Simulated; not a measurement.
# Ca3Pt: a trial structure relaxed, part 2 of 2

Aim: relax Ca3Pt from this start, TiAl3 (D0_22) type (I4/mmm, No. 139), and see where it ends.

DFT PBE, scalar-relativistic, plane waves, PAW. Earlier steps stand in the parts before.

## 4. Full relaxation (candidate A)

The input, input.yaml:

```yaml
crystal:
  lattice:
    - [-2.365735661, 2.365735661, 4.9265962552]
    - [2.365735661, -2.365735661, 4.9265962552]
    - [2.365735661, 2.365735661, -4.9265962552]
  atoms:
    - { symbol: Ca, position: [0.5, 0.5, 0.0] }
    - { symbol: Ca, position: [0.25, 0.75, 0.5] }
    - { symbol: Ca, position: [0.75, 0.25, 0.5] }
    - { symbol: Pt, position: [0.0, 0.0, 0.0] }
basis:
  ecutwfc: 420
kpoints:
  mp_grid: { grid: [14, 14, 14] }
hamiltonian:
  xc: pbe
scf:
  occupations: { method: gaussian, width: 0.1 }
output:
  forces: true
  stress: true
  eigenvalues: true
relax:
  adjacent_minimum: "off"
  f_tol: 0.01
  max_steps: 80
  cell: { stress_tol: 0.05 }
```

On the command line:

```sh
$ dft run input.yaml --threads 1 --pin off --max-ram 2560MiB --backend cpu --events-out ev --progress --plain --runs-dir out
```

Standard output:

```text
Warning: RAYON_NUM_THREADS=1 ignored (pool sized by the plan → 1); use --threads N
Engine: dft, aarch64-unknown-linux-gnu
Pseudopotentials: kind: paw
Pseudopotential: Ca, paw, valence charge 10, recommended cutoff 420 eV (normal), Ca.paw
Pseudopotential: Pt, paw, valence charge 18, recommended cutoff 420 eV (normal), Pt.paw
Functional definition: PBE
  parameter kappa = 0.804
  parameter beta = 0.06672455060314922
  exchange = pbe_x(kappa = kappa, mu = beta*pi^2/3)
  correlation = pbe_c(beta = beta)
Crystal: 4 atoms, lattice volume = 110.291 Å³
Basis set: ecut = 420 eV, 2113 PW (Γ), exchange–correlation on 80×80×80 points (8 copies of the dense FFT grid, shifted against one another)
Bands: 29, of which v1, the nominal top of the filled ones, is band 24 counted from 1 (23 counted from 0)
Symmetry: 16 space group operations
Space group: I4/mmm (ITA 139), of the structure as read, at distance tolerance 4.8e-5 Å
k-points: 244 of 2744
Non-local potential: Ca, projectors of the file, l = 0: 3, l = 1: 2, l = 2: 2
Non-local potential: Pt, projectors of the file, l = 0: 3, l = 1: 2, l = 2: 2, l = 3: 1
PAW form: soft (Blöchl's): semilocal exchange-correlation on the pseudo side does not see the compensation charge
PAW one-centre angular grid: Ca, 110 points (default); XC on 64 Gauss nodes
PAW one-centre angular grid: Pt, 590 points (default); XC on 64 Gauss nodes
Initial density: superposition of atomic densities (neutral atoms: chi_scale 0, normalization atom), corrected by the library's trained network
Initial wavefunctions: pseudopotential atomic-orbital guess
Functional: x = pbe(κ = 0.804, μ = 0.2195149727645171), c = pbe(β = 0.06672455060314922)
SCF iter   1: F=—  HF=-17974.633699 eV  |F-HF|=—  |Δ(HF+E_count)|=         —  Δρ=2.50e-3  dr2=1.45e-2  ethr=1.77e-3  ⟨swp⟩=7.2  Hψ=32020  notcnv=0
preconditioner: auto → Kerker (q_TF=auto, 2.375 Å⁻¹)  [metal: Δε(μ)=0.002 eV  Ē_g=3.314 eV  σ=0.100 eV  W_gap=0.01  n_scr=30 (ndim 8)  ℏωp=14.1 eV  f_vac=0.000  D(μ)=2.71/eV (n_scr^D=14)]
SCF iter   2: F=—  HF=-17974.632354 eV  |F-HF|=—  |Δ(HF+E_count)|=   1.35e-3  Δρ=1.51e-3  dr2=6.42e-3  ethr=3.03e-5  ⟨swp⟩=1.5  Hψ=9228  notcnv=0  defer=2
SCF iter   3: F=—  HF=-17974.631092 eV  |F-HF|=—  |Δ(HF+E_count)|=   1.26e-3  Δρ=7.91e-4  dr2=1.62e-3  ethr=1.34e-5  ⟨swp⟩=2.0  Hψ=9000  notcnv=0  defer=2
SCF iter   4: F=—  HF=-17974.630938 eV  |F-HF|=—  |Δ(HF+E_count)|=   1.54e-4  Δρ=6.11e-4  dr2=6.60e-4  ethr=3.37e-6  ⟨swp⟩=2.0  Hψ=8979  notcnv=0  defer=2
SCF iter   5: F=—  HF=-17974.630859 eV  |F-HF|=—  |Δ(HF+E_count)|=   7.91e-5  Δρ=2.63e-4  dr2=1.24e-4  ethr=1.37e-6  ⟨swp⟩=1.8  Hψ=7452  notcnv=0  defer=2
SCF iter   6: F=—  HF=-17974.630839 eV  |F-HF|=—  |Δ(HF+E_count)|=   1.95e-5  Δρ=3.32e-5  dr2=2.31e-6  ethr=2.58e-7  ⟨swp⟩=2.0  Hψ=8745  notcnv=0  defer=2
SCF iter   7: F=—  HF=-17974.630837 eV  |F-HF|=—  |Δ(HF+E_count)|=   1.88e-6  Δρ=7.61e-6  dr2=1.86e-7  ethr=4.82e-9  ⟨swp⟩=2.0  Hψ=9048  notcnv=0  defer=24
SCF iter   8: F=-17974.630837 eV  HF=-17974.630837 eV  |F-HF|=9.76e-9  |Δ(HF+E_count)|=   3.20e-8  Δρ=1.81e-6  dr2=1.27e-8  ethr=2.08e-10  ⟨swp⟩=6.2  Hψ=28019  notcnv=0
SCF 1 converged in 8 iterations: F = -17974.630837 eV  dr2 = 1.27e-8
relax step   1: F+E_penalty+E_count = -17974.63083735 eV  Δ(F+E_penalty+E_count) = +0.000e0 eV  max|allowed force component| = 1.475e-17 eV/Å  Δτ_max = 0.0000 Å  P = -0.007 GPa  Ω = 110.291 Å³  (8 SCF iters, dr2 threshold 1.00e-7 eV, accepted)
Crystal: 4 atoms, lattice volume = 110.276 Å³
Initial density: handed on by an earlier stage of this run
Initial wavefunctions: those handed on with the density
iter 1 solved again at ethr=3.60e-7 eV; its pass at ethr=3.10e-3 eV (dr2=1.73e-4 eV) is discarded
SCF iter   1: F=—  HF=-17974.631286 eV  |F-HF|=—  |Δ(HF+E_count)|=         —  Δρ=2.17e-4  dr2=5.63e-5  ethr=3.60e-7  ⟨swp⟩=2.1  Hψ=37660  notcnv=0
preconditioner: auto → Kerker (q_TF=auto, 2.375 Å⁻¹)  [metal: Δε(μ)=0.004 eV  Ē_g=3.319 eV  σ=0.100 eV  W_gap=0.02  n_scr=30 (ndim 8)  ℏωp=14.1 eV  f_vac=0.000  D(μ)=2.80/eV (n_scr^D=14)]
SCF iter   2: F=—  HF=-17974.631277 eV  |F-HF|=—  |Δ(HF+E_count)|=   9.11e-6  Δρ=1.16e-4  dr2=2.06e-5  ethr=1.17e-7  ⟨swp⟩=2.0  Hψ=8450  notcnv=0
SCF iter   3: F=—  HF=-17974.631274 eV  |F-HF|=—  |Δ(HF+E_count)|=   2.87e-6  Δρ=6.02e-5  dr2=6.00e-6  ethr=4.29e-8  ⟨swp⟩=2.0  Hψ=8954  notcnv=0
SCF iter   4: F=—  HF=-17974.631273 eV  |F-HF|=—  |Δ(HF+E_count)|=   1.05e-6  Δρ=1.26e-5  dr2=2.85e-7  ethr=1.25e-8  ⟨swp⟩=2.0  Hψ=11585  notcnv=0
SCF iter   5: F=-17974.631273 eV  HF=-17974.631273 eV  |F-HF|=3.97e-9  |Δ(HF+E_count)|=   4.19e-8  Δρ=3.31e-6  dr2=1.33e-8  ethr=1.60e-10  ⟨swp⟩=4.0  Hψ=24322  notcnv=0
SCF 2 converged in 5 iterations: F = -17974.631273 eV  dr2 = 1.33e-8
relax step   2: F+E_penalty+E_count = -17974.63127275 eV  Δ(F+E_penalty+E_count) = -4.354e-4 eV  max|allowed force component| = 1.041e-17 eV/Å  Δτ_max = 0.0000 Å  P = -0.012 GPa  Ω = 110.276 Å³  energy of the carried Pulay correction = +2.108e-6 eV  (5 SCF iters, dr2 threshold 7.66e-8 eV, accepted)
Crystal: 4 atoms, lattice volume = 109.838 Å³
Basis set: ecut = 420 eV, 2105 PW (Γ), exchange–correlation on 80×80×80 points (8 copies of the dense FFT grid, shifted against one another)
iter 1 solved again at ethr=1.04e-5 eV; its pass at ethr=3.10e-3 eV (dr2=4.99e-3 eV) is discarded
SCF iter   1: F=—  HF=-17974.633534 eV  |F-HF|=—  |Δ(HF+E_count)|=         —  Δρ=1.80e-3  dr2=4.84e-3  ethr=1.04e-5  ⟨swp⟩=1.8  Hψ=43443  notcnv=0
preconditioner: auto → Kerker (q_TF=auto, 2.377 Å⁻¹)  [metal: Δε(μ)=0.006 eV  Ē_g=3.317 eV  σ=0.100 eV  W_gap=0.03  n_scr=30 (ndim 8)  ℏωp=14.2 eV  f_vac=0.000  D(μ)=2.96/eV (n_scr^D=14)]
SCF iter   2: F=—  HF=-17974.632844 eV  |F-HF|=—  |Δ(HF+E_count)|=   6.90e-4  Δρ=8.21e-4  dr2=8.80e-4  ethr=1.01e-5  ⟨swp⟩=2.0  Hψ=8708  notcnv=0
SCF iter   3: F=—  HF=-17974.632752 eV  |F-HF|=—  |Δ(HF+E_count)|=   9.16e-5  Δρ=4.62e-4  dr2=2.99e-4  ethr=1.83e-6  ⟨swp⟩=2.0  Hψ=10333  notcnv=0
SCF iter   4: F=—  HF=-17974.632710 eV  |F-HF|=—  |Δ(HF+E_count)|=   4.23e-5  Δρ=8.32e-5  dr2=1.65e-5  ethr=6.24e-7  ⟨swp⟩=2.0  Hψ=8788  notcnv=0
SCF iter   5: F=—  HF=-17974.632709 eV  |F-HF|=—  |Δ(HF+E_count)|=   1.60e-6  Δρ=2.16e-5  dr2=5.90e-7  ethr=3.44e-8  ⟨swp⟩=2.0  Hψ=8960  notcnv=0
SCF iter   6: F=-17974.632708 eV  HF=-17974.632709 eV  |F-HF|=1.12e-8  |Δ(HF+E_count)|=   1.69e-8  Δρ=5.29e-6  dr2=3.79e-8  ethr=1.26e-10  ⟨swp⟩=3.2  Hψ=31067  notcnv=0
SCF 3 converged in 6 iterations: F = -17974.632708 eV  dr2 = 3.79e-8
relax step   3: F+E_penalty+E_count = -17974.63270849 eV  Δ(F+E_penalty+E_count) = -1.436e-3 eV  max|allowed force component| = 8.674e-18 eV/Å  Δτ_max = 0.0000 Å  P = +0.060 GPa  Ω = 109.838 Å³  energy of the carried Pulay correction = +4.608e-5 eV  (6 SCF iters, dr2 threshold 6.06e-8 eV, accepted)
Crystal: 4 atoms, lattice volume = 110.268 Å³
Basis set: ecut = 420 eV, 2109 PW (Γ), exchange–correlation on 80×80×80 points (8 copies of the dense FFT grid, shifted against one another)
iter 1 solved again at ethr=4.11e-6 eV; its pass at ethr=3.10e-3 eV (dr2=1.97e-3 eV) is discarded
SCF iter   1: F=—  HF=-17974.632973 eV  |F-HF|=—  |Δ(HF+E_count)|=         —  Δρ=8.10e-4  dr2=1.94e-3  ethr=4.11e-6  ⟨swp⟩=2.0  Hψ=37425  notcnv=0
preconditioner: auto → Kerker (q_TF=auto, 2.375 Å⁻¹)  [metal: Δε(μ)=0.004 eV  Ē_g=3.337 eV  σ=0.100 eV  W_gap=0.03  n_scr=30 (ndim 8)  ℏωp=14.1 eV  f_vac=0.000  D(μ)=3.00/eV (n_scr^D=14)]
SCF iter   2: F=—  HF=-17974.632711 eV  |F-HF|=—  |Δ(HF+E_count)|=   2.62e-4  Δρ=3.61e-4  dr2=1.53e-4  ethr=4.03e-6  ⟨swp⟩=2.0  Hψ=8990  notcnv=0
SCF iter   3: F=—  HF=-17974.632687 eV  |F-HF|=—  |Δ(HF+E_count)|=   2.35e-5  Δρ=1.59e-4  dr2=5.99e-5  ethr=3.18e-7  ⟨swp⟩=2.0  Hψ=12357  notcnv=0
SCF iter   4: F=—  HF=-17974.632674 eV  |F-HF|=—  |Δ(HF+E_count)|=   1.36e-5  Δρ=5.79e-5  dr2=7.84e-6  ethr=1.25e-7  ⟨swp⟩=2.0  Hψ=8795  notcnv=0
SCF iter   5: F=—  HF=-17974.632672 eV  |F-HF|=—  |Δ(HF+E_count)|=   1.92e-6  Δρ=9.64e-6  dr2=3.15e-7  ethr=1.63e-8  ⟨swp⟩=2.0  Hψ=9022  notcnv=0
SCF iter   6: F=-17974.632672 eV  HF=-17974.632672 eV  |F-HF|=4.47e-10  |Δ(HF+E_count)|=   5.80e-8  Δρ=1.64e-6  dr2=4.75e-9  ethr=2.86e-11  ⟨swp⟩=3.0  Hψ=28949  notcnv=0
SCF 4 converged in 6 iterations: F = -17974.632672 eV  dr2 = 4.75e-9
relax step   4: F+E_penalty+E_count = -17974.63267168 eV  Δ(F+E_penalty+E_count) = +3.681e-5 eV  max|allowed force component| = 1.735e-17 eV/Å  Δτ_max = 0.0000 Å  P = -0.092 GPa  Ω = 110.268 Å³  energy of the carried Pulay correction = +8.788e-6 eV  (6 SCF iters, dr2 threshold 1.37e-8 eV, accepted)
Crystal: 4 atoms, lattice volume = 109.981 Å³
iter 1 solved again at ethr=1.66e-6 eV; its pass at ethr=3.10e-3 eV (dr2=7.96e-4 eV) is discarded
SCF iter   1: F=—  HF=-17974.632904 eV  |F-HF|=—  |Δ(HF+E_count)|=         —  Δρ=5.52e-4  dr2=8.60e-4  ethr=1.66e-6  ⟨swp⟩=1.0  Hψ=30591  notcnv=0
preconditioner: auto → Kerker (q_TF=auto, 2.376 Å⁻¹)  [metal: Δε(μ)=0.007 eV  Ē_g=3.318 eV  σ=0.100 eV  W_gap=0.04  n_scr=30 (ndim 8)  ℏωp=14.2 eV  f_vac=0.000  D(μ)=2.98/eV (n_scr^D=14)]
SCF iter   2: F=—  HF=-17974.632788 eV  |F-HF|=—  |Δ(HF+E_count)|=   1.16e-4  Δρ=1.90e-4  dr2=3.39e-5  ethr=1.66e-6  ⟨swp⟩=2.0  Hψ=8910  notcnv=0
SCF iter   3: F=—  HF=-17974.632783 eV  |F-HF|=—  |Δ(HF+E_count)|=   5.08e-6  Δρ=7.45e-5  dr2=8.57e-6  ethr=7.05e-8  ⟨swp⟩=2.0  Hψ=8339  notcnv=0
SCF iter   4: F=—  HF=-17974.632783 eV  |F-HF|=—  |Δ(HF+E_count)|=   5.93e-7  Δρ=1.14e-5  dr2=2.85e-7  ethr=1.78e-8  ⟨swp⟩=2.0  Hψ=12687  notcnv=0
SCF iter   5: F=-17974.632783 eV  HF=-17974.632783 eV  |F-HF|=4.66e-9  |Δ(HF+E_count)|=   4.65e-8  Δρ=3.17e-6  dr2=1.56e-8  ethr=4.79e-11  ⟨swp⟩=5.0  Hψ=26662  notcnv=0
SCF 5 converged in 5 iterations: F = -17974.632783 eV  dr2 = 1.56e-8
relax step   5: F+E_penalty+E_count = -17974.63278257 eV  Δ(F+E_penalty+E_count) = -1.109e-4 eV  max|allowed force component| = 2.255e-17 eV/Å  Δτ_max = 0.0000 Å  P = -0.002 GPa  Ω = 109.981 Å³  energy of the carried Pulay correction = +3.439e-5 eV  (5 SCF iters, dr2 threshold 2.30e-8 eV, accepted)
Initial wavefunctions: pseudopotential atomic-orbital guess (no wavefunctions were taken with the density)
iter 1 solved again at ethr=2.12e-6 eV; its pass at ethr=3.10e-3 eV (dr2=1.02e-3 eV) is discarded
SCF iter   1: F=—  HF=-17974.632735 eV  |F-HF|=—  |Δ(HF+E_count)|=         —  Δρ=3.67e-5  dr2=1.72e-7  ethr=2.12e-6  ⟨swp⟩=2.8  Hψ=49098  notcnv=0
eigensolver tolerance schedule: the retry pair's looser diagonalisation over-reported the residual by 5919.17 of it (diagonalisation noise at an unbounded share of the residual, at the tolerance the schedule requests for it); recorded, not acted on — ethr = c·dr2/N_el stays at c = 1.0e-1
preconditioner: auto → Kerker (q_TF=auto, 2.376 Å⁻¹)  [metal: Δε(μ)=0.006 eV  Ē_g=3.328 eV  σ=0.100 eV  W_gap=0.03  n_scr=30 (ndim 8)  ℏωp=14.2 eV  f_vac=0.000  D(μ)=2.98/eV (n_scr^D=14)]
SCF iter   2: F=—  HF=-17974.632737 eV  |F-HF|=—  |Δ(HF+E_count)|=   2.35e-6  Δρ=1.83e-5  dr2=3.96e-8  ethr=3.58e-10  ⟨swp⟩=2.5  Hψ=13286  notcnv=0
SCF iter   3: F=—  HF=-17974.632738 eV  |F-HF|=—  |Δ(HF+E_count)|=   9.74e-7  Δρ=2.68e-6  dr2=7.71e-9  ethr=8.25e-11  ⟨swp⟩=2.0  Hψ=12946  notcnv=0
SCF iter   4: F=—  HF=-17974.632738 eV  |F-HF|=—  |Δ(HF+E_count)|=   6.75e-9  Δρ=9.44e-7  dr2=8.19e-10  ethr=1.61e-11  ⟨swp⟩=2.0  Hψ=8669  notcnv=0
SCF iter   5: F=—  HF=-17974.632738 eV  |F-HF|=—  |Δ(HF+E_count)|=  3.67e-10  Δρ=2.26e-7  dr2=7.52e-11  ethr=1.71e-12  ⟨swp⟩=2.6  Hψ=11137  notcnv=0
SCF iter   6: F=-17974.632738 eV  HF=-17974.632738 eV  |F-HF|=7.28e-12  |Δ(HF+E_count)|=  3.64e-12  Δρ=7.17e-8  dr2=1.06e-11  ethr=1.00e-12  ⟨swp⟩=4.2  Hψ=24136  notcnv=0
SCF 6 converged in 6 iterations: F = -17974.632738 eV  dr2 = 1.06e-11
relax step   6: F+E_penalty+E_count = -17974.63273836 eV  Δ(F+E_penalty+E_count) = +4.421e-5 eV  max|allowed force component| = 3.469e-18 eV/Å  Δτ_max = 0.0000 Å  P = -0.002 GPa  Ω = 109.981 Å³  stress off target by 2.31e-3 GPa  SCF on the basis re-selected at this cell (its energy is not comparable with the rows above)  (6 SCF iters)
basis re-selected at this cell: Δ(F+E_penalty+E_count) = +4.421e-5 eV, ΔP = -0.000 GPa vs the last step (what re-selecting the basis moved, of the pressure what is left beyond the Pulay correction that the steps carried, after the strain that the cell walked since its last selection, with what the two solves' SCF thresholds leave and, on support functions, any second-order correction that the steps lacked; it is no measure of the basis error at this ecutwfc). This SCF's stress stands 2.31e-3 GPa from its target on what of the cell is left free (relax.cell.stress_tol is 5.00e-2 GPa) and its largest allowed force component is 3.47e-18 eV/Å (relax.f_tol is 1.00e-2 eV/Å): within both
SCF converged after 6 iterations
Free energy (F): -17974.632738 eV
Harris-Foulkes:  -17974.632738 eV  (|F-HF|=7.28e-12)
Internal energy: -17974.617828 eV  (E = F + TS)
E sigma→0 (E₀):  -17974.625283 eV
Entropy (-TS):   -0.014910 eV (-3.727 meV/atom)
Fermi energy:    9.300691 eV
--- Per-component energies (eV) ---
  E_band       = -753.959750
  E_kinetic    = 1470.596308
  E_local      = -4684.271280  (includes V_loc(G=0)·N_el)
  E_nonlocal   = 391.778115
  E_hartree    = 1683.149598
  E_xc         = -672.492896
  E_vxc        = -814.874664  (∫ρ·V_xc dr)
  E_paw        = -12029.392730  (= ΣΔE_a)
  E_vpaw       = -483.487475  (= ΣTr[D̂ρ^β])
  E_aug_tail   = 0.000176  (compensation charges beyond the density's cutoff)
  E_ewald      = -4133.985119
  E_smearing   = -0.014910  (= −TS)
  E_closure    = -0.000000  (closes the sum)
  Σ components = -17974.632738   (vs F -17974.632738, Δ=0.00e0)
--- Forces (eV/Å), atoms counted from 1 ---
  atom   1  Ca    -0.00000000     0.00000000    -0.00000000
  atom   2  Ca    -0.00000000     0.00000000     0.00000000
  atom   3  Ca    -0.00000000     0.00000000     0.00000000
  atom   4  Pt    -0.00000000     0.00000000     0.00000000
  max |Σ_I F_I| component: 1.39e-17 eV/Å
--- Stress (GPa, compression-positive) ---
       -0.001943       0.000000       0.000000
        0.000000      -0.001943      -0.000000
        0.000000       0.000000      -0.002313
  P = ⅓ Tr σ = -0.0021 GPa (-0.021 kbar)
--- Band table (eV; the first three rows and the last of 244) ---
  k-point 0: bands = ["-88.4356", "-42.6355", "-42.6355", "-42.6323", "-32.3858", "-32.2290", "-32.1815", "-13.6032", "-13.3945", "-13.3945", "-13.3785", "-13.3785", "-13.1904", "-13.1521", "-13.1074", "-13.1074", "3.8921", "6.5122", "6.6138", "6.7473", "6.9056", "6.9056", "8.9492", "9.3352", "9.9828", "9.9828", "10.5908", "11.0884", "11.0884"]
  k-point 1: bands = ["-88.4356", "-42.6356", "-42.6355", "-42.6323", "-32.3851", "-32.2281", "-32.1829", "-13.6043", "-13.3925", "-13.3843", "-13.3802", "-13.3792", "-13.1866", "-13.1534", "-13.1233", "-13.1060", "3.9724", "6.5449", "6.6415", "6.7593", "6.8859", "6.9116", "8.9831", "9.2315", "9.9007", "9.9837", "10.6400", "10.9560", "11.0195"]
  k-point 2: bands = ["-88.4356", "-42.6356", "-42.6356", "-42.6323", "-32.3834", "-32.2257", "-32.1869", "-13.6079", "-13.3995", "-13.3858", "-13.3814", "-13.3400", "-13.1765", "-13.1673", "-13.1577", "-13.1023", "4.2071", "6.6304", "6.7207", "6.7866", "6.8282", "6.9253", "8.8898", "9.0762", "9.8393", "9.9708", "10.7162", "10.7795", "10.8370"]
  k-point 243: bands = ["-88.4356", "-42.6355", "-42.6355", "-42.6324", "-32.3748", "-32.2399", "-32.1817", "-13.5072", "-13.4933", "-13.4933", "-13.2651", "-13.2586", "-13.2586", "-13.1818", "-13.1266", "-13.1266", "5.1435", "6.3652", "6.3713", "6.6527", "6.7871", "6.7871", "6.8479", "8.9517", "10.4732", "10.6918", "10.6918", "10.9614", "11.1827"]
--- Relaxed structure (5 steps of the walk, 5 accepted, 1 SCFs on fresh bases) ---
  F+E_penalty+E_count = -17974.63273836 eV   max|allowed force component| = 3.469e-18 eV/Å   (the final SCF, on the basis selected at the relaxed cell)
  cell:  # Å, volume = 109.9810 Å³
    - [-2.392156602043699, 2.392156602043699, 4.804833250447493]
    - [2.392156602043699, -2.392156602043699, 4.804833250447493]
    - [2.392156602043699, 2.392156602043699, -4.804833250447493]
  atoms:
    - { symbol: Ca, position: [0.49999999999999994, 0.49999999999999994, 1.5197323530496106e-33] }
    - { symbol: Ca, position: [0.25, 0.7499999999999999, 0.49999999999999994] }
    - { symbol: Ca, position: [0.7499999999999999, 0.25, 0.49999999999999994] }
    - { symbol: Pt, position: [3.865416913449928e-34, 1.3322893352873265e-33, 1.7191364368366696e-33] }
```

Run time: 3.5 min. Hardware: 1 thread of Arm Neoverse V2, shared host; peak memory 0.8 GiB.

The steps of the relaxation:

```
step  energy from step 1 (eV/cell)  largest force component (eV/Å)  pressure (GPa)  volume (Å³)
   1                        0.0000                          0.0000           -0.01       110.29
   2                       -0.0004                          0.0000           -0.01       110.28
   3                       -0.0019                          0.0000            0.06       109.84
   4                       -0.0018                          0.0000           -0.09       110.27
   5                       -0.0019                          0.0000            0.00       109.98
   6                       -0.0019                          0.0000            0.00       109.98
```

Step 1 is the start. Step 6 repeats the geometry before it on a plane-wave basis chosen anew for that cell, so its energy need not be comparable with the rows above.

Lengths and angles in the start's conventional setting:

|  | before | after | change |
| --- | --- | --- | --- |
| a (Å) | 4.731 | 4.784 | +1.1 % |
| b (Å) | 4.731 | 4.784 | +1.1 % |
| c (Å) | 9.853 | 9.610 | -2.5 % |
| volume (Å³/atom) | 27.57 | 27.50 | -0.3 % |
| shortest distance (Å) | 3.346 | 3.383 | +1.1 % |
| space group (0.01 Å) | I4/mmm | I4/mmm | same |

The run keeps the 16 symmetry operations of the start, so it could not have lowered the symmetry.

## 5. Variant: mp_grid.shift [0.5, 0.5, 0.5], mixing.algorithm anderson, mixing.beta 0.3, mixing.ndim 2

The input, input.yaml:

```yaml
crystal:
  lattice:
    - [-2.392156602, 2.392156602, 4.8048332504]
    - [2.392156602, -2.392156602, 4.8048332504]
    - [2.392156602, 2.392156602, -4.8048332504]
  atoms:
    - { symbol: Ca, position: [0.5, 0.5, 0.0] }
    - { symbol: Ca, position: [0.25, 0.75, 0.5] }
    - { symbol: Ca, position: [0.75, 0.25, 0.5] }
    - { symbol: Pt, position: [0.0, 0.0, 0.0] }
basis:
  ecutwfc: 420
kpoints:
  mp_grid: { grid: [14, 14, 14], shift: [0.5, 0.5, 0.5] }
hamiltonian:
  xc: pbe
scf:
  occupations: { method: gaussian, width: 0.1 }
  mixing: { algorithm: anderson, beta: 0.3, ndim: 2 }
output:
  forces: true
  eigenvalues: true
  stress: true
```

On the command line:

```sh
$ dft run input.yaml --threads 1 --pin off --max-ram 2560MiB --backend cpu --events-out ev --progress --plain --runs-dir out
```

Standard output, shortened:

```text
Warning: RAYON_NUM_THREADS=1 ignored (pool sized by the plan → 1); use --threads N
[...]
[... 4 set-up lines as earlier in the session ...]
[...]
Crystal: 4 atoms, lattice volume = 109.981 Å³
Basis set: ecut = 420 eV, 2105 PW (Γ), exchange–correlation on 80×80×80 points (8 copies of the dense FFT grid, shifted against one another)
Bands: 29, of which v1, the nominal top of the filled ones, is band 24 counted from 1 (23 counted from 0)
[... 2 set-up lines as earlier in the session ...]
k-points: 240 of 2744
[...]
SCF iter   1: F=—  HF=-17974.636153 eV  |F-HF|=—  |Δ(HF+E_count)|=         —  Δρ=2.62e-3  dr2=1.65e-2  ethr=1.77e-3  ⟨swp⟩=7.2  Hψ=31662  notcnv=0
[...]
SCF converged after 13 iterations
Stability not checked: this state was not tested for a lower state beside it, because the mixer in use, unlike msr1, does not test its closes by its own steps (another_mixer; see scf.mixing.algorithm and scf.lower_state_search)
Free energy (F): -17974.632655 eV
[...]
E sigma→0 (E₀):  -17974.625092 eV
Entropy (-TS):   -0.015125 eV (-3.781 meV/atom)
Fermi energy:    9.301324 eV
[...]
--- Forces (eV/Å), atoms counted from 1 ---
  atom   1  Ca     0.00000000     0.00000000     0.00000000
  atom   2  Ca     0.00000000     0.00000000     0.00000000
  atom   3  Ca     0.00000000     0.00000000     0.00000000
  atom   4  Pt    -0.00000000     0.00000000     0.00000000
[...]
--- Stress (GPa, compression-positive) ---
        0.000964      -0.000000       0.000000
       -0.000000       0.000964       0.000000
        0.000000       0.000000      -0.005790
  P = ⅓ Tr σ = -0.0013 GPa (-0.013 kbar)
--- Band table (eV; the first three rows and the last of 240) ---
[...]
```

Wall time 46 s (1 thread of Arm Neoverse V2, shared host); peak memory 0.73 GiB.

| run | ending | energy change | pressure (GPa) | gap (eV) | force (eV/Å) | cycles | time |
| --- | --- | --- | --- | --- | --- | --- | --- |
| step 4 | converged | 0 | 0.0 | 0.00 | 0.00 | - | 3.5 min |
| variant | converged | 0.0 meV/atom | 0.0 | 0.00 | 0.00 | 13 | 46 s |

Changing the k-point mesh and mixing hardly moves the energy: 0.0 meV/atom.

## 6. Ranking

This closing draws on all 2 parts.

Formation energies count from the elements, computed with the same settings in runs not shown here.

Rows marked E are candidates relaxed earlier by the same steps.

```
candidate                                 start  space group at the end  atoms  volume (Å³/atom)  energy above the lowest (meV/atom)  gap on the mesh (eV)  formation energy (eV/atom)
       E1    Cu3Au (L1_2) type (Pm-3m, No. 221)                   Pm-3m      4             27.47                                 0.0                  0.00                      -0.296
        A  TiAl3 (D0_22) type (I4/mmm, No. 139)                  I4/mmm      4             27.50                                39.9                  0.00                      -0.256
```

E1 (Pm-3m) is lowest, 40 meV/atom under A. Other structures, not tried here, may lie lower. With -0.30 eV/atom the lowest lies under the elements, which doesn't yet make it stable against other compounds of them. The runs treat Pt without spin-orbit coupling.
